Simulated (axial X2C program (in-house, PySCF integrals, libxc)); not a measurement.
# All-electron X2C curves of SnS⁻

Aim: find the lowest determinant of SnS⁻, scan the bond at several levels and fit the constants, once spin-free and once with spin–orbit coupling.

The runs use an in-house X2C program for linear molecules on PySCF integrals; all-electron X2C, Sn dyall-acv3z, S dyall-av3z.

All values are calculated.

## 1. The job

task.json

```json
{
 "zs": [
  50,
  16
 ],
 "q": -1,
 "bas": [
  "dyall-acv3z",
  "dyall-av3z"
 ],
 "levels": [
  "PBE0",
  "HF",
  "PBE50"
 ],
 "cc": true,
 "r0": 2.24,
 "thr": -1.0,
 "nmax": 90,
 "npts": 10,
 "nst": 2,
 "ntry": 6
}
```

Keys: zs atomic numbers; q charge; bas basis sets; levels methods (HF also brings MP2); cc coupled cluster on or off; r0 starting distance in Å; thr threshold in hartree for freezing inner shells (an s shell follows its p shell); nmax most natural virtual spinors; npts points asked for on the curve; nst determinants followed; ntry starts of the search.

Run with:

```bash
$ python so2c.py task.json out
```

Spin-free means the one-electron spin-free X2C Hamiltonian; two-component (2c) means X2C with spin–orbit coupling and atomic mean-field two-electron Coulomb and Gaunt terms. Basis: Sn dyall-acv3z contracted to [12s13p10d5f1g], S dyall-av3z contracted to [9s8p3d2f]; Gaussian nuclei, density fitting. Masses: Sn 119.902 u, S 31.972 u.

Notation: σ, π±, δ± give the projection m of an orbital's angular momentum (0, ±1, ±2), α and β its spin, Λ and M_S the sums; ω is the projection of a spinor's total angular momentum and Ω the sum. Logs are in hartree.

The results follow Hamiltonian by Hamiltonian and level by level.

## 2. Search for the lowest determinant

PBE0 moves the distance from 2.240 Å to 2.310 Å and compares determinants there.

Spin-free determinants:

| ΔE (eV) | state | open shells |
| --- | --- | --- |
| 0.00 | M_S = 1/2, Λ = 1 | beyond closed shells: π+α |
| 1.29 | M_S = 1/2, Λ = 0 | beyond closed shells: σα |
| 2.25 | M_S = 3/2, Λ = 0 | beyond closed shells: σα, π+α, π-α |
| 2.26 | M_S = 3/2, Λ = 1 | beyond closed shells: 2 × π+α, π+β, 2 × π-α |
| 2.69 | M_S = 1/2, Λ = 0 | beyond closed shells: σβ, π+α, π-α |
| 2.94 | M_S = 1/2, Λ = 3 | beyond closed shells: 2 × π+α, 2 × π+β, π-α |
| 2.94 | M_S = 1/2, Λ = 1 | beyond closed shells: π+α, 2 × π+β, 2 × π-α |

Two-component determinants:

| ΔE (eV) | state | open shells |
| --- | --- | --- |
| 0.00 | Ω = 1/2 | excess of +ω over −ω: ω = 1/2 |
| 0.18 | Ω = 3/2 | excess of +ω over −ω: ω = 3/2 |
| 2.33 | Ω = 5/2 | excess of +ω over −ω: ω = -1/2, 2 × ω = 3/2 |
| 2.39 | Ω = 1/2 | excess of +ω over −ω: 2 × ω = -1/2, ω = 3/2 |
| 2.80 | Ω = 3/2 | excess of +ω over −ω: ω = 3/2 |
| 3.01 | Ω = 7/2 | excess of +ω over −ω: ω = 1/2, 2 × ω = 3/2 |
| 3.06 | Ω = 5/2 | excess of +ω over −ω: 2 × ω = 1/2, ω = 3/2 |

## 3. PBE0, spin-free

State followed: M_S = 1/2, Λ = 1 (beyond closed shells: π+α). The scan is laid around 2.310 Å, a first estimate of the minimum, and this SCF restarts from the orbitals of the search.

Output at 2.310 Å:

```text
spin-free X2C-1e  PBE0
basis functions 207  fitting functions 1045  grid points 5078
iter        total energy     max residual
   1      -6575.507108936     1.17e-05
   2      -6575.507108931     1.75e-05
   3      -6575.507108943     4.85e-06
   4      -6575.507108944     2.87e-06
converged
one-electron -9423.19516977  Coulomb 2856.64597958  exact exchange -47.30769230  xc functional -144.91506141  nuclear repulsion 183.26483495
```

Along the bond, energies from the lowest point:

```
R (Å)  E (eV)  μ (D)  HOMO (eV)  LUMO (eV)  iterations
2.010  1.0464  -1.03       1.11       2.29          14
2.102  0.4261  -1.86       0.99       2.24          14
2.171  0.1646  -2.45       0.89       2.18          14
2.241  0.0330  -3.03       0.78       2.11          14
2.310  0.0000  -3.58       0.67       2.02           4
2.391  0.0543  -4.19       0.54       1.92          13
2.472  0.1806  -4.77       0.41       1.81          14
2.576  0.4127  -5.47       0.25       1.66          15
2.703  0.7573  -6.21       0.06       1.49          16
2.888  1.2856  -6.76      -0.17       1.29          17
```

Dipoles are positive if S is the positive end and refer to the centre of mass.

Outer orbitals at the reference distance:

```tsv
symmetry	occupied	ε (eV)	atomic character
δ+α	yes	-23.21	100% Sn d
δ-α	yes	-23.18	100% Sn d
σα	yes	-23.15	99% Sn d
σβ	yes	-23.12	99% Sn d
δ+β	yes	-23.11	100% Sn d
δ-β	yes	-23.11	100% Sn d
π+α	yes	-23.08	100% Sn d
π-α	yes	-23.06	100% Sn d
π-β	yes	-23.03	100% Sn d
π+β	yes	-23.03	100% Sn d
σα	yes	-13.07	69% S s, 9% Sn s, 9% Sn p
σβ	yes	-12.95	69% S s, 10% Sn p, 9% Sn s
σα	yes	-6.77	55% Sn s, 28% S p, 8% S s
σβ	yes	-6.22	53% Sn s, 31% S p, 8% S s
σα	yes	-2.19	48% S p, 34% Sn p, 12% Sn s
π+α	yes	-2.17	71% S p, 22% Sn p, 4% Sn d
σβ	yes	-1.99	45% S p, 34% Sn p, 15% Sn s
π-α	yes	-1.91	71% S p, 21% Sn p, 4% Sn d
π+β	yes	-1.79	74% S p, 16% Sn p, 5% Sn d
π-β	yes	-1.79	74% S p, 16% Sn p, 5% Sn d
π+α	yes	0.67	62% Sn p, 15% S p, 11% Sn d
π-α	no	2.02	65% Sn p, 13% S p, 12% Sn d
π-β	no	2.58	73% Sn p, 10% Sn d, 9% S p
π+β	no	2.58	73% Sn p, 10% Sn d, 9% S p
σα	no	2.62	67% Sn p, 31% Sn s
```

PBE0 fields in the half plane through the axis: z from -2.4 to 4.5 Å across, distance from the axis 0.15 to 2.25 Å upwards; Sn lies at z = 0 and S at z = 2.310 Å; the ELF is damped to zero where the density is low.

log10 density (e/bohr³). Ten even steps from '0' (-4.03 ) to '9' (1.82 ):
```
011112222222112211111000
011222222222222222221100
112223333333333333322110
112233344333333443332211
122334444444444444433211
122344556554445555443221
123345677755455565543321
223345679765555886544321
```

ELF. Ten even steps from ' ' (0.00 ) to '@' (0.88 ):
```
  ..::==++******++==::........::::::::..        
  ::==**##%%%%##**++--::..::--========--..      
..--++##%%%%%%##**++--::::==++**####**++--..    
..==**%%%%%%##**++==----==**##%%%%%%%%##++--..  
::==##%%%%##==--::::::--++##%%@@@@@@@@%%**==::  
::++##%%##==----==--::::**%%@@%%@@@@@@@@##++::..
--**%%%%**--==%%%%%%==::**@@**  ..--@@@@%%++--..
--**%%%%**--**==%%==**::**%%..@@@@..##@@%%**--..
```

Re = 2.303 Å, ωe = 414 cm⁻¹, ωexe = 1.17 cm⁻¹, Be = 0.1259 cm⁻¹, De = 3.78 eV, μ = -3.52 D.

## 4. HF, spin-free

The SCF at the reference distance of 2.310 Å:

```text
spin-free X2C-1e  HF
basis functions 207  fitting functions 1045  grid points 5078
iter        total energy     max residual
   1      -6572.515124427     2.06e-01
   2      -6572.542743707     5.31e-03
   3      -6572.543929796     1.73e-03
   4      -6572.544164005     1.14e-03
   5      -6572.544253284     5.11e-04
   6      -6572.544290108     2.85e-04
   7      -6572.544301533     1.74e-04
   8      -6572.544306099     1.44e-04
   9      -6572.544308292     1.24e-04
  10      -6572.544310376     8.97e-05
  11      -6572.544311631     3.33e-05
  12      -6572.544311873     1.46e-05
  13      -6572.544311924     7.46e-06
  14      -6572.544311932     3.99e-06
  15      -6572.544311934     2.12e-06
converged
one-electron -9421.85270671  Coulomb 2855.37729645  exact exchange -189.33373663  xc functional 0.00000000  nuclear repulsion 183.26483495
```

No constants are quoted: the dipole of the solution doesn't run smoothly along the scan, a sign that its character may change, so the fit is set aside.

## 5. PBE50, spin-free

The SCF at the reference distance of 2.310 Å:

```text
spin-free X2C-1e  PBE50
basis functions 207  fitting functions 1045  grid points 5078
iter        total energy     max residual
   1      -6575.607925989     7.15e-02
   2      -6575.611649581     1.69e-03
   3      -6575.611608979     2.23e-03
   4      -6575.611854338     6.30e-04
   5      -6575.611874837     1.77e-04
   6      -6575.611877645     7.47e-05
   7      -6575.611878614     3.50e-05
   8      -6575.611878734     1.87e-05
   9      -6575.611878787     1.38e-05
  10      -6575.611878808     7.19e-06
  11      -6575.611878817     1.39e-06
  12      -6575.611878817     8.18e-07
converged
one-electron -9423.54118449  Coulomb 2857.03692303  exact exchange -94.64620648  xc functional -97.72624583  nuclear repulsion 183.26483495
```

No constants are quoted: the dipole of the solution doesn't run smoothly along the scan, a sign that its character may change, so the fit is set aside.

## 6. MP2 and beyond, spin-free

Correlated methods: 11 electrons correlated (frozen shells, counted by type: Sn 4 s, 3 p, 2 d; S 2 s, 1 p), 289 virtual spinors in MP2, 90 natural virtuals in coupled cluster.

Output of the correlated part at 2.310 Å:

```text
correlated 11  virtual 289  natural virtual 90  E(MP2) -0.262203938  MP2 remainder -0.010370056
iter   CCSD correlation   residual
   1     -0.262608041   1.43e-01
   2     -0.269989432   6.07e-02
   3     -0.272692166   2.71e-02
   4     -0.272736323   1.07e-02
   5     -0.272860187   4.95e-03
   6     -0.272874210   1.98e-03
   7     -0.272879682   7.08e-04
   8     -0.272886591   3.40e-04
   9     -0.272883088   1.91e-04
  10     -0.272884439   9.86e-05
  11     -0.272883505   3.79e-05
  12     -0.272883741   1.42e-05
  13     -0.272883771   5.66e-06
  14     -0.272883765   2.12e-06
(T) -0.016735694  T1 0.0332  D1 0.0639  max T2 0.056
```

T1 in the output is the amplitude norm over the root of the electron number; divide by √2 for the Lee–Taylor value.

MP2: No constants are quoted: the dipole of the HF reference doesn't run smoothly along the scan, a sign that its character may change, so the fit is set aside.

CCSD: No constants are quoted: the dipole of the HF reference doesn't run smoothly along the scan, a sign that its character may change, so the fit is set aside.

CCSD(T): No constants are quoted: the dipole of the HF reference doesn't run smoothly along the scan, a sign that its character may change, so the fit is set aside.

## 7. A higher determinant, spin-free

State: M_S = 1/2, Λ = 0 (beyond closed shells: σα).

Output at the reference distance:

```text
spin-free X2C-1e  PBE0
basis functions 207  fitting functions 1045  grid points 5078
iter        total energy     max residual
   1      -6575.459566425     6.63e-06
   2      -6575.459566479     5.19e-06
   3      -6575.459566505     4.47e-06
   4      -6575.459566533     4.21e-06
   5      -6575.459566548     1.07e-06
   6      -6575.459566549     3.33e-07
converged
one-electron -9416.45846363  Coulomb 2849.84988363  exact exchange -47.28135978  xc functional -144.83446173  nuclear repulsion 183.26483495
```

| R (Å) | E above the lowest PBE0 point (eV) |
| --- | --- |
| 2.010 | 1.964 |
| 2.102 | 1.467 |
| 2.171 | 1.296 |
| 2.241 | 1.249 |
| 2.310 | 1.294 |
| 2.391 | 1.427 |
| 2.472 | 1.615 |
| 2.576 | 1.897 |
| 2.703 | 2.258 |

Re = 2.238 Å, ωe = 456 cm⁻¹, ωexe = 1.84 cm⁻¹, Be = 0.1334 cm⁻¹, μ = 11.08 D. Te = 1.25 eV. As a difference of two determinants it need not be a gap between pure terms.

## 8. The spin-free curves together

Energy (eV) of the followed determinant, spin-free, from each level's lowest point:

```csv
R (Å),PBE0,HF (dipole not smooth),MP2 (HF's dipole not smooth),CCSD (HF's dipole not smooth),CCSD(T) (HF's dipole not smooth),PBE50 (dipole not smooth)
2.010,1.046,1.085,1.202,n/a,n/a,0.947
2.102,0.426,0.436,0.517,0.512,0.550,0.353
2.171,0.165,0.164,0.218,0.215,0.241,0.114
2.241,0.033,0.030,0.057,0.055,0.068,0.007
2.310,0.000,0.000,0.000,0.000,0.000,0.000
2.391,0.054,0.064,0.033,0.035,0.019,0.085
2.472,0.181,0.205,0.145,0.148,0.116,0.243
2.576,0.413,0.349,1.055,0.499,0.494,0.516
2.703,0.757,0.485,1.402,n/a,n/a,0.908
2.888,1.286,0.698,1.761,n/a,n/a,1.438
```

(Part 1 of 2 ends here.)

Timing: 13 timed runs behind this (inputs of 2 atoms) took 5 to 42 s of wall time each (median 9.9 s), on one thread of Intel Xeon Platinum 8581C (Emerald Rapids). The hosts were shared with other jobs, which can slow a run.
